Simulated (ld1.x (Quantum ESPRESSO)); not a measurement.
# A PAW potential for cadmium, from input to tests, part 2 of 2

Aim: build the potential from the settings below, then test how well it stands in for the atom: other configurations, scattering, ghost states and the plane-wave cutoff that it needs.

ld1.x (Quantum ESPRESSO) 7.5; PBE, scalar-relativistic. Earlier steps stand in the parts before.

## (3) Configuration tests

Contents of Cd.test.in:

```
 &input
   title='Cd', zed=48., rel=1, dft='PBE', iswitch=2,
   config='[Kr] 4d10 5s2 5p0'
 /
 &test
   file_pseudo='Cd.UPF', nconf=8,
   configts(1)='4s2 4p6 4d10 5s2 5p0',
   configts(2)='4s2 4p6 4d10 5s1 5p0',
   configts(3)='4s2 4p6 4d10 5s0 5p0',
   configts(4)='4s2 4p6 4d9 5s0 5p0',
   configts(5)='4s2 4p6 4d10 5s1 5p1',
   configts(6)='4s2 4p6 4d10 5s0 5p2',
   configts(7)='4s2 4p6 4d10 5s1.5 5p0',
   configts(8)='4s1 4p6 4d10 5s2 5p0'
 /
```

Started as:

```console
ld1.x < Cd.test.in > Cd.test.out
```

Cd.test.out, the pseudopotential blocks, each with the warnings that came before it:

```text
     ---------------------- Testing the pseudopotential ----------------------

     Cd
     scalar relativistic calculation

     atomic number is 48.00   valence charge is 20.00
     dft =SLA  PW   PBX  PBC   lsd =0 sic =0 latt =0  beta=0.20 tr2=1.0E-14
     mesh =1239 r(mesh) =  99.86297 xmin = -7.00 dx = 0.01250

     n l     nl             e AE (Ry)        e PS (Ry)    De AE-PS (Ry)
     1 0     4S   1( 2.00)       -7.78479       -7.78472       -0.00007
     2 1     4P   1( 6.00)       -4.92199       -4.92193       -0.00006
     3 2     4D   1(10.00)       -0.86235       -0.86230       -0.00005
     2 0     5S   1( 2.00)       -0.41595       -0.41595        0.00000
     3 1     5P   1( 0.00)       -0.08698       -0.08697       -0.00001

     eps = 2.1E-15  iter =  6

     Etot =  -11189.313619 Ry,   -5594.656809 Ha, -152238.367353 eV
     Etotps =  -606.110118 Ry,    -303.055059 Ha,   -8246.548262 eV

     Ekin =     444.537177 Ry,     222.268588 Ha,    6048.236410 eV
     Encl =   -1033.289390 Ry,    -516.644695 Ha,  -14058.618346 eV
     Ehrt =     291.245640 Ry,     145.622820 Ha,    3962.598796 eV
     Ecxc =    -308.603544 Ry,    -154.301772 Ha,   -4198.765122 eV
     (Ecc =      -0.001714 Ry,      -0.000857 Ha,      -0.023326 eV)

     ---------------------- End of pseudopotential test ----------------------

     ---------------------- Testing the pseudopotential ----------------------

     Cd
     [...]
     n l     nl             e AE (Ry)        e PS (Ry)    De AE-PS (Ry)
     1 0     4S   1( 2.00)       -8.43427       -8.43489        0.00063
     2 1     4P   1( 6.00)       -5.57265       -5.57335        0.00070
     3 2     4D   1(10.00)       -1.50745       -1.50787        0.00041
     2 0     5S   1( 1.00)       -0.95974       -0.95942       -0.00032
     3 1     5P   1( 0.00)       -0.54202       -0.54204        0.00002

     eps = 7.9E-16  iter = 14

     Etot =  -11188.632128 Ry,   -5594.316064 Ha, -152229.095197 eV
     Etotps =  -605.428665 Ry,    -302.714333 Ha,   -8237.276625 eV
     dEtot_ae =       0.681491 Ry
     dEtot_ps =       0.681453 Ry,   Delta E=       0.000038 Ry

     [...]
     ---------------------- End of pseudopotential test ----------------------

     ---------------------- Testing the pseudopotential ----------------------

     Cd
     [...]
     n l     nl             e AE (Ry)        e PS (Ry)    De AE-PS (Ry)
     1 0     4S   1( 2.00)       -9.17447       -9.17568        0.00121
     2 1     4P   1( 6.00)       -6.31349       -6.31480        0.00131
     3 2     4D   1(10.00)       -2.23756       -2.23812        0.00056
     2 0     5S   1( 0.00)       -1.56658       -1.56529       -0.00129
     3 1     5P   1( 0.00)       -1.07267       -1.07245       -0.00022

     eps = 9.8E-15  iter = 11

     Etot =  -11187.373385 Ry,   -5593.686692 Ha, -152211.969123 eV
     Etotps =  -604.170504 Ry,    -302.085252 Ha,   -8220.158465 eV
     dEtot_ae =       1.940234 Ry
     dEtot_ps =       1.939614 Ry,   Delta E=       0.000620 Ry

     [...]
     ---------------------- End of pseudopotential test ----------------------

     ---------------------- Testing the pseudopotential ----------------------

     Cd
     [...]
     n l     nl             e AE (Ry)        e PS (Ry)    De AE-PS (Ry)
     1 0     4S   1( 2.00)      -10.39555      -10.39605        0.00050
     2 1     4P   1( 6.00)       -7.51668       -7.51734        0.00066
     3 2     4D   1( 9.00)       -3.36791       -3.36828        0.00037
     2 0     5S   1( 0.00)       -2.37125       -2.37058       -0.00067
     3 1     5P   1( 0.00)       -1.77919       -1.77903       -0.00016

     eps = 2.4E-15  iter = 16

     Etot =  -11184.579779 Ry,   -5592.289889 Ha, -152173.960183 eV
     Etotps =  -601.376003 Ry,    -300.688002 Ha,   -8182.137353 eV
     dEtot_ae =       4.733840 Ry
     dEtot_ps =       4.734115 Ry,   Delta E=      -0.000275 Ry

     [...]
     ---------------------- End of pseudopotential test ----------------------

     ---------------------- Testing the pseudopotential ----------------------

     Cd
     [...]
     n l     nl             e AE (Ry)        e PS (Ry)    De AE-PS (Ry)
     1 0     4S   1( 2.00)       -7.93034       -7.93098        0.00064
     2 1     4P   1( 6.00)       -5.06808       -5.06888        0.00080
     3 2     4D   1(10.00)       -1.00419       -1.00469        0.00050
     2 0     5S   1( 1.00)       -0.50918       -0.50890       -0.00028
     3 1     5P   1( 1.00)       -0.15257       -0.15260        0.00003

     eps = 1.5E-15  iter = 14

     Etot =  -11188.970706 Ry,   -5594.485353 Ha, -152233.701793 eV
     Etotps =  -605.767346 Ry,    -302.883673 Ha,   -8241.884612 eV
     dEtot_ae =       0.342912 Ry
     dEtot_ps =       0.342772 Ry,   Delta E=       0.000140 Ry

     [...]
     ---------------------- End of pseudopotential test ----------------------

     ---------------------- Testing the pseudopotential ----------------------

     Cd
     [...]
     n l     nl             e AE (Ry)        e PS (Ry)    De AE-PS (Ry)
     1 0     4S   1( 2.00)       -8.05360       -8.05467        0.00107
     2 1     4P   1( 6.00)       -5.19170       -5.19289        0.00119
     3 2     4D   1(10.00)       -1.12300       -1.12353        0.00054
     2 0     5S   1( 0.00)       -0.58278       -0.58209       -0.00069
     3 1     5P   1( 2.00)       -0.20444       -0.20441       -0.00004

     eps = 4.4E-15  iter = 15

     Etot =  -11188.602876 Ry,   -5594.301438 Ha, -152228.697212 eV
     Etotps =  -605.399997 Ry,    -302.699998 Ha,   -8236.886576 eV
     dEtot_ae =       0.710742 Ry
     dEtot_ps =       0.710121 Ry,   Delta E=       0.000621 Ry

     [...]
     ---------------------- End of pseudopotential test ----------------------

     ---------------------- Testing the pseudopotential ----------------------

     Cd
     [...]
     n l     nl             e AE (Ry)        e PS (Ry)    De AE-PS (Ry)
     1 0     4S   1( 2.00)       -8.09653       -8.09680        0.00027
     2 1     4P   1( 6.00)       -5.23434       -5.23465        0.00030
     3 2     4D   1(10.00)       -1.17254       -1.17272        0.00018
     2 0     5S   1( 1.50)       -0.67852       -0.67842       -0.00010
     3 1     5P   1( 0.00)       -0.30181       -0.30182        0.00001

     eps = 1.9E-15  iter = 10

     Etot =  -11189.040914 Ry,   -5594.520457 Ha, -152234.657016 eV
     Etotps =  -605.837397 Ry,    -302.918699 Ha,   -8242.837707 eV
     dEtot_ae =       0.272705 Ry
     dEtot_ps =       0.272721 Ry,   Delta E=      -0.000016 Ry

     [...]
     ---------------------- End of pseudopotential test ----------------------

     BEWARE! Errors in PS-KS equations
     Warning: n=1, l=0 expected 0 nodes, found 1
     Warning: n=2, l=0 expected 1 nodes, found 2
     ---------------------- Testing the pseudopotential ----------------------

     Cd
     [...]
     n l     nl             e AE (Ry)        e PS (Ry)    De AE-PS (Ry)
     1 0     4S   1( 1.00)       -8.93813       -8.93813        0.00000
     2 1     4P   1( 6.00)       -6.04628       -7.30867        1.26239  !
     3 2     4D   1(10.00)       -1.88772       -3.05281        1.16509  !
     2 0     5S   1( 2.00)       -1.08021       -1.86109        0.78088  !
     3 1     5P   1( 0.00)       -0.61603       -0.48378       -0.13226  !

     eps = 3.8E-16  iter = 19

     Etot =  -11180.970336 Ry,   -5590.485168 Ha, -152124.851203 eV
     Etotps =  -597.126574 Ry,    -298.563287 Ha,   -8124.320920 eV
     dEtot_ae =       8.343283 Ry
     dEtot_ps =       8.983544 Ry,   Delta E=      -0.640261 Ry

     [...]
     ---------------------- End of pseudopotential test ----------------------
```

1 test gave no usable energy difference (4s1 4p6 4d10 5s2 5p0).

The tests as a table, with energies relative to 4s2 4p6 4d10 5s2 5p0.

| valence configuration | charge | ΔE all-electron (eV) | error AE − PS (meV) |
| --- | --- | --- | --- |
| 4s2 4p6 4d10 5s1 5p0 | +1 | 9.272 | +0.5 |
| 4s2 4p6 4d10 5s0 5p0 | +2 | 26.398 | +8.4 |
| 4s2 4p6 4d9 5s0 5p0 | +3 | 64.407 | -3.7 |
| 4s2 4p6 4d10 5s1 5p1 | 0 | 4.666 | +1.9 |
| 4s2 4p6 4d10 5s0 5p2 | 0 | 9.670 | +8.4 |
| 4s2 4p6 4d10 5s1.5 5p0 | +0.5 | 3.710 | -0.2 |

## (4) Scattering by logarithmic derivatives

Taken from the files of the generation run. The phase is arctan(r·u′/u) with u = r·R, unwrapped, with energies in Ry. A pole is an energy at which the radial function vanishes at the test radius. The pseudo phase is shifted by a multiple of π to meet the all-electron one at the reference energy. Levels narrower than the energy grid can be missing from the poles. Left out: s, where the overlap operator is not positive , so their phases aren't trusted. The last column is the largest difference on the grid between −1 and +1 Ry.

| channel | radius (bohr) | reference (Ry) | poles AE | poles PS | window around the reference with phases within 0.05 rad (Ry) | largest difference near zero (rad) |
| --- | --- | --- | --- | --- | --- | --- |
| p | 1.91 | -0.09 | -4.66 | -4.66 | the whole range | 0.000 |
| d | 1.91 | -0.86 | -0.03 | -0.03 | the whole range | 0.000 |

Phases (rad) along the scan:

```
E (Ry)    p AE    p PS    d AE    d PS
-10.00   1.388   1.388   1.403   1.403
 -9.52   1.382   1.382   1.399   1.399
 -9.04   1.374   1.375   1.394   1.394
 -8.56   1.366   1.366   1.389   1.389
 -8.08   1.356   1.356   1.383   1.383
 -7.60   1.343   1.343   1.377   1.377
 -7.12   1.327   1.327   1.370   1.370
 -6.64   1.303   1.303   1.362   1.362
 -6.16   1.262   1.262   1.353   1.353
 -5.68   1.163   1.164   1.342   1.342
 -5.20   0.337   0.337   1.330   1.330
 -4.72  -1.539  -1.539   1.315   1.315
 -4.24  -1.688  -1.688   1.296   1.296
 -3.76  -1.743  -1.743   1.272   1.272
 -3.28  -1.779  -1.779   1.239   1.239
 -2.80  -1.808  -1.808   1.190   1.190
 -2.32  -1.837  -1.837   1.106   1.106
 -1.84  -1.869  -1.869   0.923   0.923
 -1.36  -1.905  -1.905   0.292   0.291
 -0.88  -1.949  -1.949  -1.025  -1.025
 -0.40  -2.006  -2.006  -1.448  -1.448
  0.08  -2.085  -2.085  -1.595  -1.595
  0.56  -2.200  -2.200  -1.677  -1.677
  1.04  -2.379  -2.379  -1.736  -1.736
  1.52  -2.675  -2.674  -1.787  -1.787
  2.00  -3.129  -3.128  -1.839  -1.839
  2.48  -3.630  -3.628  -1.899  -1.899
  2.96  -3.994  -3.991  -1.973  -1.974
  3.44  -4.215  -4.213  -2.076  -2.078
  3.92  -4.352  -4.350  -2.234  -2.236
  4.40  -4.443  -4.441  -2.498  -2.503
  4.88  -4.508  -4.506  -2.944  -2.953
```

## (5) Cutoff and ghost test in a Bessel basis

This step uses the generator's waves and projectors in a separate script. Basis: spherical Bessel functions vanishing at 20 bohr, q² up to the cutoff; potential fixed at the reference.

No cutoffs are read. The overlap operator is not positive in s (lowest eigenvalue -0.006), so the test is not defined there. The ghost test is not conclusive.

## (6) Summary of results

What follows sums up all 2 parts.

```
                                                quantity                                                 value
                                                 cutoffs                                        not determined
                                            bound ghosts                                        not determined
                            largest test error (AE − PS)  +8.4 meV, for 4s2 4p6 4d10 5s0 5p2 (1 test unsolved)
largest phase difference near zero energy, channels read                                             0.000 rad
         lowest eigenvalue of the overlap (Bessel basis)                                            -0.006 (s)
```

**Reading.** The overlap operator is not positive definite in s, so a plane-wave run would break down once the basis is large enough. By total energies transferability is good where solved: the largest error is 8.4 meV on 9.7 eV, for 4s2 4p6 4d10 5s0 5p2. Of the tests 1 gave no usable energy difference, which is a warning in itself. No cutoffs are read. Ghosts could not be judged. Near zero energy the phases of the channels with partial waves that could be evaluated agree within 0.001 rad.

Timing: the run behind this took 2.3 s on one thread of Arm Neoverse V1. The machine was shared with other jobs, which can slow a run.
